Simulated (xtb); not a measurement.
# CH7BN2O (SMILES NCB(N)O): GFN1-xTB

Wanted: a structure relaxation of CH7BN2O. 

Program for the calculation: xtb 6.7.1.

5 further runs of the same task are left out: 5 set aside as unsound or not needed.

## (1) Starting point

The species is CH7BN2O (12 atoms), meant as a singlet with charge 0. As SMILES, `NCB(N)O`. All atoms were displaced at random from a relaxed shape. The run starts from this shape.

Bond lengths: N1–C2 1.448 Å, C2–B3 1.560 Å, B3–N4 1.334 Å, B3–O5 1.465 Å, N1–H6 1.047 Å, N1–H7 1.052 Å, C2–H8 1.226 Å, C2–H9 1.061 Å, N4–H10 1.047 Å, N4–H11 1.157 Å, O5–H12 0.988 Å. Some angles: N1–C2–B3 109.3°, C2–B3–N4 120.1°, C2–B3–O5 123.6°, N4–B3–O5 115.2°, N1–C2–H8 101.4°, N1–C2–H9 113.3°, B3–C2–H8 106.9°, B3–C2–H9 119.3°, C2–N1–H6 113.5°, C2–N1–H7 117.4°.

## (2) A structure relaxation at GFN1-xTB

File geom.xyz:

```xyz
12

N     -1.29970     0.81932     0.85289
C     -0.58684    -0.38873     0.49486
B      0.52197    -0.04364    -0.54696
N      1.57454    -0.84951    -0.69591
O      0.63134     1.25566    -1.21532
H     -0.71996     1.50071     1.39661
H     -2.13494     0.71905     1.48458
H     -1.45498    -1.01348    -0.10346
H     -0.34368    -0.99589     1.32976
H      1.70265    -1.80136    -0.27990
H      2.44094    -0.76619    -1.45790
H     -0.27784     1.58736    -1.01475
```

Launch:

```console
$ xtb geom.xyz --gfn 1 --opt tight > run.log 2> xtb.err
```

Standard output:

```text
* xtb version 6.7.1
   ID    Z sym.   atoms
    1    7 N      1, 4
    2    6 C      2
    3    5 B      3
    4    8 O      5
    5    1 H      6-12

           -------------------------------------------------
          |                Calculation Setup                |
           -------------------------------------------------

          program call               : xtb geom.xyz --gfn 1 --opt tight
          coordinate file            : geom.xyz
          omp threads                :                     1

           -------------------------------------------------
          |                 G F N 1 - x T B                 |
           -------------------------------------------------

      * Hamiltonian:
        H0-scaling (s, p, d)           1.850000    2.250000    2.000000
        zeta-weighting                 0.000000
      * Dispersion:
        s8                             2.400000
        a1                             0.630000
        a2                             5.000000
        s9                             0.000000
      * Repulsion:
        kExp                           1.500000
        rExp                           1.000000
      * Coulomb:
        alpha                          2.000000
        third order                    atomic
        anisotropic                    false
      * Halogen bond correction:
        rad-scale                      1.300000
        damping                        0.440000

          ...................................................
          :                      SETUP                      :
          :.................................................:
          :  # basis functions                  34          :
          :  # atomic orbitals                  34          :
          :  # shells                           24          :
          :  # electrons                        30          :
          :  # halogen bonds                     0          :
          :  max. iterations                   250          :
          :  Hamiltonian                  GFN1-xTB          :
          :  restarted?                      false          :
          :  GBSA solvation                  false          :
          :  PC potential                    false          :
          :  electronic temp.          300.0000000     K    :
          :  accuracy                    1.0000000          :
          :  -> integral cutoff          0.2500000E+02      :
          :  -> integral neglect         0.1000000E-07      :
          :  -> SCF convergence          0.1000000E-05 Eh   :
          :  -> wf. convergence          0.2000000E-04 e    :
          :  Broyden damping             0.4000000          :
          :  net charge                          0          :
          :  unpaired electrons                  0          :
          ...................................................

 iter      E             dE          RMSdq      gap      omega  full diag
   1    -18.5589491 -0.185589E+02  0.736E+00    6.95       0.0  T
   2    -18.6100423 -0.510932E-01  0.434E+00    6.43       1.0  T
   3    -18.6097871  0.255132E-03  0.813E-01    5.97       1.0  T
[... 6 lines of this table left out ...]
  10    -18.6118872 -0.851692E-10  0.165E-05    6.16    1747.3  T

   *** convergence criteria satisfied after 10 iterations ***

         #    Occupation            Energy/Eh            Energy/eV
      -------------------------------------------------------------
         1        2.0000           -0.7505331             -20.4230
       ...           ...                  ...                  ...
         9        2.0000           -0.5261315             -14.3168
        10        2.0000           -0.5081502             -13.8275
        11        2.0000           -0.4996574             -13.5964
[... 8 lines of this table left out ...]
        20                         -0.0721945              -1.9645
       ...                                ...                  ...
        34                          0.7266565              19.7733
      -------------------------------------------------------------
                  HL-Gap            0.2264814 Eh            6.1629 eV
             Fermi-level           -0.2804927 Eh           -7.6326 eV

 SCC (total)                   0 d,  0 h,  0 min,  0.017 sec
 SCC setup                      ...        0 min,  0.000 sec (  1.074%)
 Dispersion                     ...        0 min,  0.000 sec (  0.362%)
 classical contributions        ...        0 min,  0.000 sec (  0.142%)
 integral evaluation            ...        0 min,  0.004 sec ( 23.404%)
 iterations                     ...        0 min,  0.004 sec ( 26.649%)
 molecular gradient             ...        0 min,  0.008 sec ( 46.853%)
 printout                       ...        0 min,  0.000 sec (  1.430%)

[... 3 lines left out ...]
         :: total energy             -18.453278587958 Eh    ::
[... 38 lines left out ...]
          :   energy convergence         0.1000000E-05 Eh   :
          :   grad. convergence          0.8000000E-03 Eh/α :
[... 26 lines left out ...]
 * total energy  :   -18.4532786 Eh     change       -0.1442402E-11 Eh
[... 16 lines left out ...]
 * total energy  :   -18.4903015 Eh     change       -0.3702290E-01 Eh
[... 18 lines left out ...]
 * total energy  :   -18.4966210 Eh     change       -0.6319532E-02 Eh
[... 18 lines left out ...]
 * total energy  :   -18.4981013 Eh     change       -0.1480282E-02 Eh
[... 17 lines left out ...]
 * total energy  :   -18.4983112 Eh     change       -0.2099055E-03 Eh
[... 17 lines left out ...]
 * total energy  :   -18.4983986 Eh     change       -0.8734665E-04 Eh
[... 16 lines left out ...]
 * total energy  :   -18.4984404 Eh     change       -0.4183294E-04 Eh
[... 16 lines left out ...]
 * total energy  :   -18.4984650 Eh     change       -0.2462136E-04 Eh
[... 16 lines left out ...]
 * total energy  :   -18.4984812 Eh     change       -0.1617525E-04 Eh
[... 16 lines left out ...]
 * total energy  :   -18.4984933 Eh     change       -0.1209588E-04 Eh
[... 16 lines left out ...]
 * total energy  :   -18.4985009 Eh     change       -0.7658860E-05 Eh
[... 16 lines left out ...]
 * total energy  :   -18.4985077 Eh     change       -0.6796847E-05 Eh
[... 16 lines left out ...]
 * total energy  :   -18.4985108 Eh     change       -0.3063385E-05 Eh
[... 16 lines left out ...]
 * total energy  :   -18.4985120 Eh     change       -0.1176786E-05 Eh
[... 15 lines left out ...]
 * total energy  :   -18.4985123 Eh     change       -0.3304202E-06 Eh
[... 4 lines left out ...]
   *** GEOMETRY OPTIMIZATION CONVERGED AFTER 15 ITERATIONS ***
[... 2 lines left out ...]
 total energy gain   :        -0.0452337 Eh      -28.3846 kcal/mol
[... 15 lines left out ...]
 final structure:
[... 38 lines left out ...]
          |                Final Singlepoint                |
[... 19 lines left out ...]
          :  -> SCF convergence          0.1000000E-05 Eh   :
          :  -> wf. convergence          0.2000000E-04 e    :
[... 10 lines left out ...]
   *** convergence criteria satisfied after 3 iterations ***
[... 16 lines left out ...]
 SCC (total)                   0 d,  0 h,  0 min,  0.014 sec
 SCC setup                      ...        0 min,  0.000 sec (  0.843%)
 Dispersion                     ...        0 min,  0.000 sec (  0.483%)
 classical contributions        ...        0 min,  0.000 sec (  0.145%)
 integral evaluation            ...        0 min,  0.004 sec ( 28.029%)
 iterations                     ...        0 min,  0.002 sec ( 11.667%)
 molecular gradient             ...        0 min,  0.008 sec ( 56.345%)
 printout                       ...        0 min,  0.000 sec (  2.296%)

         :::::::::::::::::::::::::::::::::::::::::::::::::::::
         ::                     SUMMARY                     ::
         :::::::::::::::::::::::::::::::::::::::::::::::::::::
         :: total energy             -18.498512310128 Eh    ::
         :: gradient norm              0.000359646413 Eh/a0 ::
         :: HOMO-LUMO gap              6.524770368783 eV    ::
         ::.................................................::
         :: SCC energy               -18.684361756540 Eh    ::
         :: -> electrostatic           0.076349244820 Eh    ::
         :: repulsion energy           0.189231929201 Eh    ::
         :: dispersion energy         -0.003382482789 Eh    ::
         :: halogen bond corr.         0.000000000000 Eh    ::
         :: add. restraining           0.000000000000 Eh    ::
         :: total charge              -0.000000000000 e     ::
         :::::::::::::::::::::::::::::::::::::::::::::::::::::

           -------------------------------------------------
          |                Property Printout                |
           -------------------------------------------------

    * Orbital Energies and Occupations

         #    Occupation            Energy/Eh            Energy/eV
      -------------------------------------------------------------
         1        2.0000           -0.7504087             -20.4197
       ...           ...                  ...                  ...
         3        2.0000           -0.7391264             -20.1127
         4        2.0000           -0.6133715             -16.6907
         5        2.0000           -0.6058871             -16.4870
[... 20 lines of this table left out ...]
        26                          0.2549880               6.9386
       ...                                ...                  ...
        34                          0.6565243              17.8649
      -------------------------------------------------------------
                  HL-Gap            0.2397809 Eh            6.5248 eV
             Fermi-level           -0.2773106 Eh           -7.5460 eV

  Mulliken/CM5 charges         n(s)   n(p)   n(d)
     1N    -0.49653 -0.94994   1.466  4.030  0.000
     2C    -0.01956 -0.00841   1.028  2.992  0.000
     3B     0.43988  0.30435   0.858  1.702  0.000
[... 8 lines of this table left out ...]
    12H     0.33885  0.53186   0.661  0.000  0.000

Wiberg/Mayer (AO) data.
largest (>0.10) Wiberg bond orders for each atom

 ---------------------------------------------------------------------------
     #   Z sym  total        # sym  WBO       # sym  WBO       # sym  WBO
 ---------------------------------------------------------------------------
     1   7 N    2.977 --     2 C    0.985     6 H    0.962     7 H    0.959
     2   6 C    3.942 --     1 N    0.985     9 H    0.973     8 H    0.970
                             3 B    0.959
     3   5 B    3.362 --     4 N    1.238     5 O    1.116     2 C    0.959
     4   7 N    3.187 --     3 B    1.238    10 H    0.939    11 H    0.928
     5   8 O    2.069 --     3 B    1.116    12 H    0.855
[... 6 lines of this table left out ...]
    12   1 H    0.912 --     5 O    0.855
 ---------------------------------------------------------------------------

Topologies differ in total number of bonds
Writing topology from bond orders to xtbtopo.mol

 dipole moment from electron density (au)
     X       Y       Z
  -0.1785  -0.6161   1.0045  total (Debye):    3.029

           -------------------------------------------------
          |                Geometry Summary                 |
           -------------------------------------------------

      molecular mass/u    :       73.8901605
   center of mass at/Å    :        0.1463752       0.1654000      -0.2289407
  moments of inertia/u·Å² :        0.5702748E+02   0.1404034E+03   0.1900043E+03
rotational constants/cm⁻¹ :        0.2956054E+00   0.1200657E+00   0.8872237E-01

 * 11 selected distances

     #   Z          #   Z                                           value/Å
     1   7 N        2   6 C                                       1.4763216
     2   6 C        3   5 B                                       1.5905647 (max)
     3   5 B        4   7 N                                       1.4030964
     3   5 B        5   8 O                                       1.3742986
     1   7 N        6   1 H                                       1.0143842
     1   7 N        7   1 H                                       1.0140126
     2   6 C        8   1 H                                       1.0952985
     2   6 C        9   1 H                                       1.1003179
     4   7 N       10   1 H                                       1.0009781
     4   7 N       11   1 H                                       1.0023239
     5   8 O       12   1 H                                       0.9680209 (min)

 * 7 distinct bonds (by element types)

   Z      Z             #   av. dist./Å        max./Å        min./Å
   1 H    6 C           2     1.0978082     1.1003179     1.0952985
   5 B    6 C           1     1.5905647     1.5905647     1.5905647
   1 H    7 N           4     1.0079247     1.0143842     1.0009781
   5 B    7 N           1     1.4030964     1.4030964     1.4030964
   6 C    7 N           1     1.4763216     1.4763216     1.4763216
   1 H    8 O           1     0.9680209     0.9680209     0.9680209
   5 B    8 O           1     1.3742986     1.3742986     1.3742986

optimized geometry written to: xtbopt.xyz

           -------------------------------------------------
          | TOTAL ENERGY              -18.498512310128 Eh   |
          | GRADIENT NORM               0.000359646413 Eh/α |
          | HOMO-LUMO GAP               6.524770368783 eV   |
           -------------------------------------------------

------------------------------------------------------------------------
------------------------------------------------------------------------
 total:
 * wall-time:     0 d,  0 h,  0 min,  0.265 sec
 *  cpu-time:     0 d,  0 h,  0 min,  0.259 sec
 * ratio c/w:     0.980 speedup
 SCF:
 * wall-time:     0 d,  0 h,  0 min,  0.017 sec
 *  cpu-time:     0 d,  0 h,  0 min,  0.017 sec
 * ratio c/w:     0.980 speedup
 ANC optimizer:
 * wall-time:     0 d,  0 h,  0 min,  0.237 sec
 *  cpu-time:     0 d,  0 h,  0 min,  0.232 sec
 * ratio c/w:     0.979 speedup
```

Standard error:

```text
normal termination of xtb
```

Run time: 0.3 s. Hardware: 1 thread of Intel Xeon at 2.70GHz, shared host.

Steps, from the record of the run:

| step | energy from the first frame kept (eV) |
| --- | --- |
| 0 | 0.0000 |
| 1 | -1.0074 |
| 2 | -1.1794 |
| 3 | -1.2197 |
| 4 | -1.2254 |
| 5 | -1.2278 |
| 6 | -1.2289 |
| 7 | -1.2296 |
| 8 | -1.2300 |
| 9 | -1.2304 |
| 10 | -1.2306 |
| 11 | -1.2307 |
| 12 | -1.2308 |
| 13 | -1.2309 |
| 14 | -1.2309 |

After the run. Bond lengths: N1–C2 1.476 Å, C2–B3 1.591 Å, B3–N4 1.403 Å, B3–O5 1.374 Å, N1–H6 1.014 Å, N1–H7 1.014 Å, C2–H8 1.095 Å, C2–H9 1.100 Å, N4–H10 1.001 Å, N4–H11 1.002 Å, O5–H12 0.968 Å. Some angles: N1–C2–B3 107.8°, C2–B3–N4 123.3°, C2–B3–O5 118.0°, N4–B3–O5 118.7°, N1–C2–H8 107.5°, N1–C2–H9 110.8°, B3–C2–H8 110.0°, B3–C2–H9 113.4°, C2–N1–H6 108.3°, C2–N1–H7 109.2°.

## (3) Summary of results

Level: GFN1-xTB.

| quantity | value |
| --- | --- |
| total energy at the end | -18.49851 Eh |
| dipole moment | 3.03 D |
| HOMO energy | -10.81 eV |
| LUMO energy | -4.28 eV |
| HOMO–LUMO gap | 6.52 eV |
| dispersion energy | -8.88 kJ/mol |

What this shows: At the final geometry: Bond lengths: N1–C2 1.476 Å, C2–B3 1.591 Å, B3–N4 1.403 Å, B3–O5 1.374 Å, N1–H6 1.014 Å, N1–H7 1.014 Å, C2–H8 1.095 Å, C2–H9 1.100 Å, N4–H10 1.001 Å, N4–H11 1.002 Å, O5–H12 0.968 Å. Some angles: N1–C2–B3 107.8°, C2–B3–N4 123.3°, C2–B3–O5 118.0°, N4–B3–O5 118.7°, N1–C2–H8 107.5°, N1–C2–H9 110.8°, B3–C2–H8 110.0°, B3–C2–H9 113.4°, C2–N1–H6 108.3°, C2–N1–H7 109.2°. The optimisation took 15 steps and changed the energy by -1.231 eV. Mulliken charges run from -0.58 on O5 to +0.44 on B3.
